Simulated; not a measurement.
# CdIrC4N4: a trial structure relaxed, part 3 of 4

Where does this trial cell of CdIrC4N4 go when cell and atoms are let free?

DFT PBE, scalar-relativistic, plane waves, PAW.

### Step 4. Final relaxation

The end of the coarse run is made exact in the group found at a tolerance of 0.06 Å and reduced to its primitive cell.

input.yaml

```yaml
crystal:
  lattice:
    - [6.2468120046, 0.0, 0.0]
    - [0.0, 6.2468120046, 0.0]
    - [0.0, 0.0, 6.2468120046]
  atoms:
    - { symbol: Cd, position: [0.0, 0.0, 0.0] }
    - { symbol: Ir, position: [0.5, 0.5, 0.5], spin: 1.43 }
    - { symbol: C, position: [0.2055149515, 0.2055149515, 0.2055149515] }
    - { symbol: C, position: [0.2055149515, 0.7944850485, 0.7944850485] }
    - { symbol: C, position: [0.7944850485, 0.2055149515, 0.7944850485] }
    - { symbol: C, position: [0.7944850485, 0.7944850485, 0.2055149515] }
    - { symbol: "N", position: [0.3137005087, 0.3137005087, 0.3137005087] }
    - { symbol: "N", position: [0.3137005087, 0.6862994913, 0.6862994913] }
    - { symbol: "N", position: [0.6862994913, 0.3137005087, 0.6862994913] }
    - { symbol: "N", position: [0.6862994913, 0.6862994913, 0.3137005087] }
basis:
  ecutwfc: 420
kpoints:
  mp_grid: { grid: [6, 6, 6] }
hamiltonian:
  xc: pbe
scf:
  occupations: { method: gaussian, width: 0.02 }
output:
  forces: true
  stress: true
  eigenvalues: true
  populations: true
magnetization:
  spin_polarized: true
relax:
  adjacent_minimum: "off"
  f_tol: 0.01
  max_steps: 80
  cell: { stress_tol: 0.05 }
```

Started as:

```bash
$ dft run input.yaml --threads 1 --pin off --max-ram 2560MiB --backend cpu --events-out ev --progress --plain --runs-dir out
```

The log of the run:

```text
Warning: RAYON_NUM_THREADS=1 ignored (pool sized by the plan → 1); use --threads N
Engine: dft, x86_64-unknown-linux-gnu
Pseudopotentials: kind: paw
Pseudopotential: Cd, paw, valence charge 20, recommended cutoff 420 eV (normal), Cd.paw
Pseudopotential: Ir, paw, valence charge 17, recommended cutoff 420 eV (normal), Ir.paw
Pseudopotential: C, paw, valence charge 4, recommended cutoff 420 eV (normal), C.paw
Pseudopotential: N, paw, valence charge 5, recommended cutoff 420 eV (normal), N.paw
Functional definition: PBE
  parameter kappa = 0.804
  parameter beta = 0.06672455060314922
  exchange = pbe_x(kappa = kappa, mu = beta*pi^2/3)
  correlation = pbe_c(beta = beta)
Crystal: 10 atoms, lattice volume = 243.767 Å³
Basis set: ecut = 420 eV, 4729 PW (Γ), exchange–correlation on 90×90×90 points (8 copies of the dense FFT grid, shifted against one another)
Bands: 48, of which v1, the nominal top of the filled ones, is band 37 counted from 1 (36 counted from 0)
Symmetry: 24 space group operations
Space group: P-43m (ITA 215), of the structure as read, at distance tolerance 6.2e-5 Å
Magnetic group: BNS 215.70 (UNI 1572), of the structure as read, at distance tolerance 6.2e-5 Å
k-points: 20 of 216 (time reversal used)
Non-local potential: Cd, projectors of the file, l = 0: 3, l = 1: 2, l = 2: 2, l = 3: 1
Non-local potential: Ir, projectors of the file, l = 0: 3, l = 1: 2, l = 2: 2, l = 3: 1
Non-local potential: C, projectors of the file, l = 0: 2, l = 1: 2, l = 2: 1
Non-local potential: N, projectors of the file, l = 0: 2, l = 1: 2, l = 2: 1
PAW form: soft (Blöchl's): semilocal exchange-correlation on the pseudo side does not see the compensation charge
PAW one-centre angular grid: Cd, 590 points (default); XC on 64 Gauss nodes
PAW one-centre angular grid: Ir, 590 points (default); XC on 64 Gauss nodes
PAW one-centre angular grid: C, 110 points (default); XC on 64 Gauss nodes
PAW one-centre angular grid: N, 110 points (default); XC on 64 Gauss nodes
Initial density: superposition of atomic densities (chi_scale 0.1, normalization cell, long waves kept (reshape's long-wave potential 0.33 eV rms))
Starting moments: Σ|m| = 1.43 μB on 1 of 10 sites
Initial wavefunctions: pseudopotential atomic-orbital guess
Functional: x = pbe(κ = 0.804, μ = 0.2195149727645171), c = pbe(β = 0.06672455060314922)
SCF iter   1: F=—  HF=-22727.609167 eV  |F-HF|=—  |Δ(HF+E_count)|=         —  Δρ=4.59e-2 (↑4.32e-2 ↓4.59e-2)  dr2=2.00e1  dr2_m=4.34e-1  M=2.993 μB ∫|m|=2.993 μB  β_m=0.30  ethr=3.10e-3  ⟨swp⟩=8.1  Hψ=8591  notcnv=0
Mixer restart at iter 1: flushing history
preconditioner: auto → Resta (q_TF=auto, 2.232 Å⁻¹)  ε∞=3.3  [insulator: Δε(μ)=0.027 eV  Ē_g=11.956 eV  σ=0.020 eV  W_gap=0.64  n_scr=32 (ndim 8)  ℏωp=18.0 eV  f_vac=0.308  D(μ)=0.86/eV (n_scr^D=0)  ε∞_Penn≈3.3]
spin=Collinear: Resta preconditioning applied to the charge; magnetization (m = ρ↑ − ρ↓) channel mixes plain (no charge-response kernel on spin).
SCF iter   2: F=—  HF=-22723.618183 eV  |F-HF|=—  |Δ(HF+E_count)|=    3.99e0  Δρ=2.83e-2 (↑2.70e-2 ↓2.83e-2)  dr2=5.78e0  dr2_m=2.72e-1  M=3.000 μB ∫|m|=3.000 μB  β_m=0.46  ethr=3.10e-3  ⟨swp⟩=3.0  Hψ=4029  notcnv=0  defer=130
SCF iter   3: F=—  HF=-22722.143972 eV  |F-HF|=—  |Δ(HF+E_count)|=    1.47e0  Δρ=1.02e-2 (↑9.64e-3 ↓1.02e-2)  dr2=8.38e-1  dr2_m=3.10e-2  M=3.000 μB ∫|m|=3.001 μB  β_m=0.49  ethr=3.10e-3  ⟨swp⟩=3.0  Hψ=3900  notcnv=0  defer=161
SCF iter   4: F=—  HF=-22722.021444 eV  |F-HF|=—  |Δ(HF+E_count)|=   1.23e-1  Δρ=3.62e-3 (↑3.23e-3 ↓3.62e-3)  dr2=1.22e-1  dr2_m=3.51e-3  M=3.000 μB ∫|m|=3.001 μB  β_m=0.56  ethr=1.15e-3  ⟨swp⟩=2.6  Hψ=2970  notcnv=0  defer=161
SCF iter   5: F=—  HF=-22722.007037 eV  |F-HF|=—  |Δ(HF+E_count)|=         —  Δρ=1.00e-3 (↑1.00e-3 ↓9.24e-4)  dr2=1.48e-2  dr2_m=2.01e-4  M=3.000 μB ∫|m|=3.003 μB  β_m=0.56  ethr=1.67e-4  ⟨swp⟩=2.5  Hψ=3787  notcnv=0  defer=146
Mixer restart at iter 5: flushing history
SCF iter   6: F=—  HF=-22722.007860 eV  |F-HF|=—  |Δ(HF+E_count)|=   8.23e-4  Δρ=6.00e-4 (↑5.20e-4 ↓6.00e-4)  dr2=5.93e-3  dr2_m=7.86e-5  M=3.000 μB ∫|m|=3.003 μB  β_m=0.78  ethr=2.03e-5  ⟨swp⟩=2.0  Hψ=2230  notcnv=0  defer=146
SCF iter   7: F=—  HF=-22722.009938 eV  |F-HF|=—  |Δ(HF+E_count)|=   2.08e-3  Δρ=5.83e-4 (↑5.83e-4 ↓5.04e-4)  dr2=3.01e-3  dr2_m=1.05e-5  M=3.000 μB ∫|m|=3.004 μB  β_m=0.66  ethr=8.12e-6  ⟨swp⟩=2.0  Hψ=3374  notcnv=0  defer=146
SCF iter   8: F=—  HF=-22722.009781 eV  |F-HF|=—  |Δ(HF+E_count)|=   1.57e-4  Δρ=8.46e-5 (↑8.46e-5 ↓6.95e-5)  dr2=4.59e-5  dr2_m=1.97e-6  M=3.000 μB ∫|m|=3.004 μB  β_m=0.83  ethr=4.12e-6  ⟨swp⟩=2.0  Hψ=3339  notcnv=0  defer=146
SCF iter   9: F=—  HF=-22722.009837 eV  |F-HF|=—  |Δ(HF+E_count)|=   5.59e-5  Δρ=2.31e-5 (↑2.25e-5 ↓2.31e-5)  dr2=5.37e-6  dr2_m=4.66e-8  M=3.000 μB ∫|m|=3.004 μB  β_m=0.80  ethr=6.29e-8  ⟨swp⟩=2.0  Hψ=3061  notcnv=0  defer=146
SCF iter  10: F=—  HF=-22722.009839 eV  |F-HF|=—  |Δ(HF+E_count)|=   1.25e-6  Δρ=7.77e-6 (↑6.12e-6 ↓7.77e-6)  dr2=3.52e-7  dr2_m=8.51e-9  M=3.000 μB ∫|m|=3.004 μB  β_m=0.79  ethr=7.36e-9  ⟨swp⟩=2.0  Hψ=2900  notcnv=0  defer=146
SCF iter  11: F=-22722.009839 eV  HF=-22722.009839 eV  |F-HF|=4.05e-9  |Δ(HF+E_count)|=   2.25e-7  Δρ=2.12e-6 (↑1.84e-6 ↓2.12e-6)  dr2=4.78e-8  dr2_m=1.04e-9  M=3.000 μB ∫|m|=3.004 μB  ethr=1.37e-10  ⟨swp⟩=10.8  Hψ=9574  notcnv=0
SCF 1 converged in 11 iterations: F = -22722.009839 eV  dr2 = 4.78e-8
relax step   1: F+E_penalty+E_count = -22722.00983873 eV  Δ(F+E_penalty+E_count) = +0.000e0 eV  max|allowed force component| = 1.700e-2 eV/Å  Δτ_max = 0.0000 Å  P = +0.085 GPa  Ω = 243.767 Å³  (11 SCF iters, dr2 threshold 1.00e-7 eV, accepted)
Crystal: 10 atoms, lattice volume = 244.180 Å³
Basis set: ecut = 420 eV, 4801 PW (Γ), exchange–correlation on 90×90×90 points (8 copies of the dense FFT grid, shifted against one another)
Initial density: handed on by an earlier stage of this run
Starting moments: Σ|m| = 1.43 μB on 1 of 10 sites; this step starts from the density that it was given
Initial wavefunctions: those handed on with the density
iter 1 solved again at ethr=1.14e-7 eV; its pass at ethr=3.10e-3 eV (dr2=8.33e-5 eV) is discarded
SCF iter   1: F=—  HF=-22722.009489 eV  |F-HF|=—  |Δ(HF+E_count)|=         —  Δρ=8.98e-5 (↑8.98e-5 ↓6.23e-5)  dr2=5.68e-5  dr2_m=5.11e-6  M=3.000 μB ∫|m|=3.004 μB  β_m=0.65  ethr=1.14e-7  ⟨swp⟩=2.0  Hψ=7822  notcnv=0
preconditioner: auto → Resta (q_TF=auto, 2.231 Å⁻¹)  ε∞=3.6  [insulator: Δε(μ)=1.025 eV  Ē_g=11.111 eV  σ=0.020 eV  W_gap=1.00  n_scr=32 (ndim 8)  ℏωp=17.9 eV  f_vac=0.377  D(μ)=0.00/eV (n_scr^D=0)  ε∞_Penn≈3.6]
spin=Collinear: Resta preconditioning applied to the charge; magnetization (m = ρ↑ − ρ↓) channel mixes plain (no charge-response kernel on spin).
SCF iter   2: F=—  HF=-22722.009365 eV  |F-HF|=—  |Δ(HF+E_count)|=   1.24e-4  Δρ=2.98e-5 (↑2.73e-5 ↓2.98e-5)  dr2=7.52e-6  dr2_m=7.99e-7  M=3.000 μB ∫|m|=3.004 μB  β_m=0.59  ethr=7.77e-8  ⟨swp⟩=2.0  Hψ=2900  notcnv=0
SCF iter   3: F=—  HF=-22722.009363 eV  |F-HF|=—  |Δ(HF+E_count)|=   2.21e-6  Δρ=1.28e-5 (↑7.76e-6 ↓1.28e-5)  dr2=1.31e-6  dr2_m=9.19e-8  M=3.000 μB ∫|m|=3.004 μB  β_m=0.79  ethr=1.03e-8  ⟨swp⟩=2.0  Hψ=2500  notcnv=0
SCF iter   4: F=—  HF=-22722.009363 eV  |F-HF|=—  |Δ(HF+E_count)|=   5.04e-7  Δρ=6.13e-6 (↑6.13e-6 ↓5.72e-6)  dr2=3.39e-7  dr2_m=6.63e-9  M=3.000 μB ∫|m|=3.004 μB  β_m=0.73  ethr=1.80e-9  ⟨swp⟩=2.0  Hψ=3056  notcnv=0
SCF iter   5: F=—  HF=-22722.009363 eV  |F-HF|=—  |Δ(HF+E_count)|=   3.61e-8  Δρ=1.67e-6 (↑1.33e-6 ↓1.67e-6)  dr2=4.96e-8  dr2_m=4.38e-10  M=3.000 μB ∫|m|=3.004 μB  β_m=0.85  ethr=4.64e-10  ⟨swp⟩=2.0  Hψ=3059  notcnv=0
SCF iter   6: F=—  HF=-22722.009363 eV  |F-HF|=—  |Δ(HF+E_count)|=   7.74e-9  Δρ=1.20e-6 (↑1.20e-6 ↓9.93e-7)  dr2=1.41e-8  dr2_m=6.41e-11  M=3.000 μB ∫|m|=3.004 μB  β_m=0.74  ethr=6.80e-11  ⟨swp⟩=2.0  Hψ=2904  notcnv=0
SCF iter   7: F=—  HF=-22722.009363 eV  |F-HF|=—  |Δ(HF+E_count)|=   3.12e-9  Δρ=4.52e-7 (↑4.00e-7 ↓4.52e-7)  dr2=3.09e-9  dr2_m=1.70e-11  M=3.000 μB ∫|m|=3.004 μB  β_m=0.87  ethr=1.93e-11  ⟨swp⟩=2.5  Hψ=3140  notcnv=0
SCF iter   8: F=-22722.009363 eV  HF=-22722.009363 eV  |F-HF|=3.20e-10  |Δ(HF+E_count)|=   3.27e-9  Δρ=2.60e-7 (↑2.10e-7 ↓2.60e-7)  dr2=4.49e-10  dr2_m=1.86e-11  M=3.000 μB ∫|m|=3.004 μB  ethr=4.23e-12  ⟨swp⟩=2.0  Hψ=5950  notcnv=0
SCF 2 converged in 8 iterations: F = -22722.009363 eV  dr2 = 4.49e-10
relax step   2: F+E_penalty+E_count = -22722.00936346 eV  Δ(F+E_penalty+E_count) = +4.753e-4 eV  max|allowed force component| = 8.005e-3 eV/Å  Δτ_max = 0.0004 Å  P = +0.021 GPa  Ω = 244.180 Å³  energy of the carried Pulay correction = -6.519e-4 eV  (8 SCF iters, dr2 threshold 1.81e-8 eV, accepted)
Initial wavefunctions: pseudopotential atomic-orbital guess (no wavefunctions were taken with the density)
iter 1 solved again at ethr=1.78e-7 eV; its pass at ethr=3.10e-3 eV (dr2=1.30e-4 eV) is discarded
SCF iter   1: F=—  HF=-22722.010397 eV  |F-HF|=—  |Δ(HF+E_count)|=         —  Δρ=9.74e-6 (↑9.74e-6 ↓7.87e-6)  dr2=2.24e-7  dr2_m=4.95e-9  M=3.000 μB ∫|m|=3.004 μB  β_m=0.65  ethr=1.78e-7  ⟨swp⟩=4.0  Hψ=13461  notcnv=0
preconditioner: auto → Resta (q_TF=auto, 2.231 Å⁻¹)  ε∞=3.6  [insulator: Δε(μ)=1.024 eV  Ē_g=11.113 eV  σ=0.020 eV  W_gap=1.00  n_scr=32 (ndim 8)  ℏωp=17.9 eV  f_vac=0.377  D(μ)=0.00/eV (n_scr^D=0)  ε∞_Penn≈3.6]
spin=Collinear: Resta preconditioning applied to the charge; magnetization (m = ρ↑ − ρ↓) channel mixes plain (no charge-response kernel on spin).
SCF iter   2: F=—  HF=-22722.010325 eV  |F-HF|=—  |Δ(HF+E_count)|=   7.20e-5  Δρ=4.50e-6 (↑4.50e-6 ↓3.89e-6)  dr2=9.91e-8  dr2_m=8.29e-10  M=3.000 μB ∫|m|=3.004 μB  β_m=0.39  ethr=3.07e-10  ⟨swp⟩=3.0  Hψ=3520  notcnv=0
SCF iter   3: F=—  HF=-22722.010326 eV  |F-HF|=—  |Δ(HF+E_count)|=   6.26e-7  Δρ=3.26e-6 (↑3.26e-6 ↓2.61e-6)  dr2=1.35e-8  dr2_m=5.68e-10  M=3.000 μB ∫|m|=3.004 μB  β_m=0.70  ethr=1.36e-10  ⟨swp⟩=2.9  Hψ=3152  notcnv=0
SCF iter   4: F=—  HF=-22722.010331 eV  |F-HF|=—  |Δ(HF+E_count)|=   5.07e-6  Δρ=8.50e-7 (↑8.50e-7 ↓7.69e-7)  dr2=9.37e-9  dr2_m=3.07e-11  M=3.000 μB ∫|m|=3.004 μB  β_m=0.74  ethr=1.84e-11  ⟨swp⟩=2.0  Hψ=3060  notcnv=0
SCF iter   5: F=—  HF=-22722.010330 eV  |F-HF|=—  |Δ(HF+E_count)|=   8.64e-7  Δρ=2.48e-7 (↑2.36e-7 ↓2.48e-7)  dr2=9.53e-10  dr2_m=1.90e-11  M=3.000 μB ∫|m|=3.004 μB  β_m=0.87  ethr=1.28e-11  ⟨swp⟩=2.0  Hψ=3060  notcnv=0
SCF iter   6: F=—  HF=-22722.010330 eV  |F-HF|=—  |Δ(HF+E_count)|=   1.41e-8  Δρ=9.56e-8 (↑9.56e-8 ↓9.31e-8)  dr2=5.91e-11  dr2_m=2.16e-13  M=3.000 μB ∫|m|=3.004 μB  β_m=0.79  ethr=1.31e-12  ⟨swp⟩=2.0  Hψ=2900  notcnv=0
SCF iter   7: F=—  HF=-22722.010330 eV  |F-HF|=—  |Δ(HF+E_count)|=  1.20e-10  Δρ=3.49e-8 (↑3.02e-8 ↓3.49e-8)  dr2=1.82e-11  dr2_m=1.19e-13  M=3.000 μB ∫|m|=3.004 μB  β_m=0.89  ethr=1.00e-12  ⟨swp⟩=1.0  Hψ=1920  notcnv=0
SCF iter   8: F=-22722.010330 eV  HF=-22722.010330 eV  |F-HF|=0.00e0  |Δ(HF+E_count)|=  3.27e-11  Δρ=2.25e-8 (↑1.48e-8 ↓2.25e-8)  dr2=5.94e-12  dr2_m=9.92e-14  M=3.000 μB ∫|m|=3.004 μB  ethr=1.00e-12  ⟨swp⟩=3.0  Hψ=5652  notcnv=0
SCF 3 converged in 8 iterations: F = -22722.010330 eV  dr2 = 5.94e-12
relax step   3: F+E_penalty+E_count = -22722.01033007 eV  Δ(F+E_penalty+E_count) = -9.666e-4 eV  max|allowed force component| = 8.031e-3 eV/Å  Δτ_max = 0.0000 Å  P = +0.025 GPa  Ω = 244.180 Å³  stress off target by 2.49e-2 GPa  SCF on the basis re-selected at this cell (its energy is not comparable with the rows above)  (8 SCF iters)
basis re-selected at this cell: Δ(F+E_penalty+E_count) = -9.666e-4 eV, ΔP = +0.004 GPa vs the last step (what re-selecting the basis moved, of the pressure what is left beyond the Pulay correction that the steps carried, after the strain that the cell walked since its last selection, with what the two solves' SCF thresholds leave and, on support functions, any second-order correction that the steps lacked; it is no measure of the basis error at this ecutwfc). This SCF's stress stands 2.49e-2 GPa from its target on what of the cell is left free (relax.cell.stress_tol is 5.00e-2 GPa) and its largest allowed force component is 8.03e-3 eV/Å (relax.f_tol is 1.00e-2 eV/Å): within both
SCF converged after 8 iterations
Magnetization: 3.0000 μB (38.0000 up, 35.0000 down)
Absolute magnetization: 3.0052 μB (∫|ρ↑−ρ↓|, with the PAW one-centre terms)
Spin contamination: 0.0052 ħ² per cell (⟨S²⟩ above its minimum at these occupations)
Per-site moments (μB) at R_I (Å): [(0.008377679199751444, 0.9179423472652687), (1.3030733421746477, 0.8320585646309576), (0.03526294380655153, 0.4828394330050413), (0.03526294380655156, 0.4828394330050412), (0.035262943806551525, 0.4828394330050412), (0.03526294380655148, 0.4828394330050413), (0.026986368219825658, 0.4828394330050413), (0.026986368219825606, 0.4828394330050412), (0.02698636821982556, 0.4828394330050412), (0.02698636821982562, 0.4828394330050413)]
Free energy (F): -22722.010330 eV
Harris-Foulkes:  -22722.010330 eV  (|F-HF|=0.00e0)
Internal energy: -22722.010330 eV  (E = F + TS)
E sigma→0 (E₀):  -22722.010330 eV
Fermi energy:    1.404193 eV
--- Per-component energies (eV) ---
  E_band       = -1363.621604
  E_kinetic    = 1976.149181
  E_local      = -10643.642613  (includes V_loc(G=0)·N_el)
  E_nonlocal   = 408.924215
  E_hartree    = 4404.315612
  E_xc         = -858.863461
  E_vxc        = -1039.379700  (∫ρ·V_xc dr)
  E_paw        = -14212.782163  (= ΣΔE_a)
  E_vpaw       = -874.304596  (= ΣTr[D̂ρ^β])
  E_aug_tail   = 0.000555  (compensation charges beyond the density's cutoff)
  E_ewald      = -3796.111656
  E_smearing   = -0.000000  (= −TS)
  E_closure    = 0.000000  (closes the sum)
  Σ components = -22722.010330   (vs F -22722.010330, Δ=0.00e0)
--- Forces (eV/Å), atoms counted from 1 ---
  atom   1  Cd     0.00000000    -0.00000000     0.00000000
  atom   2  Ir    -0.00000000     0.00000000    -0.00000000
  atom   3  C      0.00334456     0.00334456     0.00334456
  atom   4  C      0.00334456    -0.00334456    -0.00334456
  atom   5  C     -0.00334456     0.00334456    -0.00334456
  atom   6  C     -0.00334456    -0.00334456     0.00334456
  atom   7  N     -0.00803133    -0.00803133    -0.00803133
  atom   8  N     -0.00803133     0.00803133     0.00803133
  atom   9  N      0.00803133    -0.00803133     0.00803133
  atom  10  N      0.00803133     0.00803133    -0.00803133
  max |Σ_I F_I| component: 4.86e-17 eV/Å
--- Stress (GPa, compression-positive) ---
        0.024876       0.000000       0.000000
        0.000000       0.024876      -0.000000
        0.000000      -0.000000       0.024876
  P = ⅓ Tr σ = 0.0249 GPa (0.249 kbar)
--- Band table (eV; the first three rows and the last of 40) ---
  k-point 0 ↑: bands = ["-100.4390", "-91.5877", "-61.5053", "-61.5053", "-61.5053", "-48.6069", "-48.6069", "-48.6069", "-16.7812", "-16.6733", "-16.6733", "-16.6733", "-7.7707", "-7.4045", "-7.4045", "-7.4045", "-6.5620", "-6.5620", "-6.5620", "-6.4067", "-6.4067", "-4.8869", "-3.7275", "-3.7275", "-3.1946", "-3.1946", "-3.1946", "-2.6547", "-2.6547", "-2.6547", "-1.9442", "-1.9442", "-1.9442", "-0.3447", "-0.3447", "0.6263", "0.6263", "0.6263", "5.1982", "5.1982", "5.1982", "5.5894", "5.7991", "5.7991", "5.9818", "5.9818", "5.9818", "6.9882"]
  k-point 1 ↑: bands = ["-100.4390", "-91.5877", "-61.5053", "-61.5053", "-61.5053", "-48.6069", "-48.6069", "-48.6069", "-16.7778", "-16.6767", "-16.6733", "-16.6733", "-7.7820", "-7.4034", "-7.4034", "-7.3688", "-6.6047", "-6.5646", "-6.5646", "-6.4059", "-6.4048", "-4.8608", "-3.7245", "-3.7239", "-3.1853", "-3.1679", "-3.1679", "-2.6720", "-2.6720", "-2.6670", "-2.0037", "-1.9788", "-1.9788", "-0.3309", "-0.3290", "0.6531", "0.6888", "0.6888", "5.1268", "5.1268", "5.1991", "5.5894", "5.7221", "5.7661", "5.9764", "5.9764", "6.1927", "7.0497"]
  k-point 2 ↑: bands = ["-100.4390", "-91.5877", "-61.5053", "-61.5053", "-61.5053", "-48.6069", "-48.6069", "-48.6069", "-16.7703", "-16.6841", "-16.6732", "-16.6732", "-7.8012", "-7.4011", "-7.4011", "-7.2913", "-6.6977", "-6.5696", "-6.5696", "-6.4043", "-6.4012", "-4.8105", "-3.7193", "-3.7183", "-3.1558", "-3.1054", "-3.1054", "-2.7154", "-2.7154", "-2.6915", "-2.1287", "-2.0455", "-2.0455", "-0.3011", "-0.2978", "0.7017", "0.8147", "0.8147", "4.9798", "4.9798", "5.2315", "5.3850", "5.6368", "5.9703", "5.9703", "6.1296", "6.3999", "7.1483"]
  k-point 19 ↓: bands = ["-100.4312", "-90.5795", "-61.4977", "-61.4977", "-61.4977", "-47.3476", "-47.3476", "-47.3476", "-16.6194", "-16.5472", "-16.5472", "-16.5472", "-7.4849", "-7.2173", "-7.2173", "-7.2173", "-6.3868", "-6.3868", "-6.2749", "-6.2749", "-6.2749", "-4.6472", "-3.2681", "-3.2681", "-3.2681", "-3.2428", "-3.2428", "-2.4464", "-2.4464", "-2.4464", "-1.8480", "-1.8480", "-1.8480", "0.3565", "0.3565", "2.0461", "2.0461", "2.0461", "5.4867", "5.4867", "5.4867", "6.1088", "6.1088", "6.1088", "6.2032", "6.2032", "6.5184", "8.1344"]
--- Relaxed structure (2 steps of the walk, 2 accepted, 1 SCFs on fresh bases) ---
  F+E_penalty+E_count = -22722.01033007 eV   max|allowed force component| = 8.031e-3 eV/Å   (the final SCF, on the basis selected at the relaxed cell)
  cell:  # Å, volume = 244.1795 Å³
    - [6.250331996054321, 2.407412430484045e-35, 2.6080301330243817e-35]
    - [2.407412430484045e-35, 6.250331996054321, 0.0]
    - [2.6080301330243817e-35, 0.0, 6.250331996054321]
  atoms:
    - { symbol: Cd, position: [4.33902193505685e-22, 8.678043870114288e-22, 2.8298997121333476e-73] }
    - { symbol: Ir, position: [0.5, 0.5, 0.5] }
    - { symbol: C, position: [0.20555485513359859, 0.20555485513359859, 0.20555485513359859] }
    - { symbol: C, position: [0.20555485513359859, 0.7944451448664014, 0.7944451448664014] }
    - { symbol: C, position: [0.7944451448664014, 0.20555485513359859, 0.7944451448664014] }
    - { symbol: C, position: [0.7944451448664014, 0.7944451448664014, 0.20555485513359859] }
    - { symbol: N, position: [0.3136771026797821, 0.3136771026797821, 0.3136771026797821] }
    - { symbol: N, position: [0.3136771026797821, 0.6863228973202179, 0.6863228973202179] }
    - { symbol: N, position: [0.6863228973202179, 0.3136771026797821, 0.6863228973202179] }
    - { symbol: N, position: [0.6863228973202179, 0.6863228973202179, 0.3136771026797821] }
--- Löwdin populations: 10 sites ---
  site symbol       q [e]    m [muB]
     0     Cd     18.5423     0.0099
     1     Ir     15.8376     1.9772
     2      C      4.2228     0.1050
     3      C      4.2228     0.1050
     4      C      4.2228     0.1050
     5      C      4.2228     0.1050
     6      N      5.2509     0.1064
     7      N      5.2509     0.1064
     8      N      5.2509     0.1064
     9      N      5.2509     0.1064
  spilling = 0.009937 (of n_electrons = 73.000000)
```

Run time: 2.7 min. Hardware: 1 thread of AMD EPYC 7R13 (Zen 3), shared host; peak memory 0.72 GiB.

Relaxation path:

```csv
step,E - E(step 1) (eV/cell),largest force component (eV/Å),pressure (GPa),volume (Å³)
1,0.0000,0.0170,0.08,243.77
2,0.0005,0.0080,0.02,244.18
3,-0.0005,0.0080,0.02,244.18
```

Step 1 is the start. Step 3 repeats the geometry before it on a plane-wave basis chosen anew for that cell, so its energy need not be comparable with the rows above.

|  | before | after | change |
| --- | --- | --- | --- |
| a (Å) | 6.247 | 6.250 | +0.1 % |
| b (Å) | 6.247 | 6.250 | +0.1 % |
| c (Å) | 6.247 | 6.250 | +0.1 % |
| volume (Å³/atom) | 24.38 | 24.42 | +0.2 % |
| shortest distance (Å) | 1.171 | 1.171 | 0.0 % |
| space group (0.01 Å) | P-43m | P-43m | same |

Forces and stress were held to the start's 24 operations: a distortion of lower symmetry was not tested.

By site:

| atom | moment in the atom's sphere (μB) | Löwdin electrons |
| --- | --- | --- |
| Cd1 | 0.01 | 18.54 |
| Ir2 | 1.30 | 15.84 |
| C3 | 0.04 | 4.22 |
| C4 | 0.04 | 4.22 |
| C5 | 0.04 | 4.22 |
| C6 | 0.04 | 4.22 |
| N7 | 0.03 | 5.25 |
| N8 | 0.03 | 5.25 |
| N9 | 0.03 | 5.25 |
| N10 | 0.03 | 5.25 |

The Löwdin counts miss 0.73 of the 73 electrons, which the atomic orbitals do not span, so they are no charges.

(Continued in part 4 of 4.)
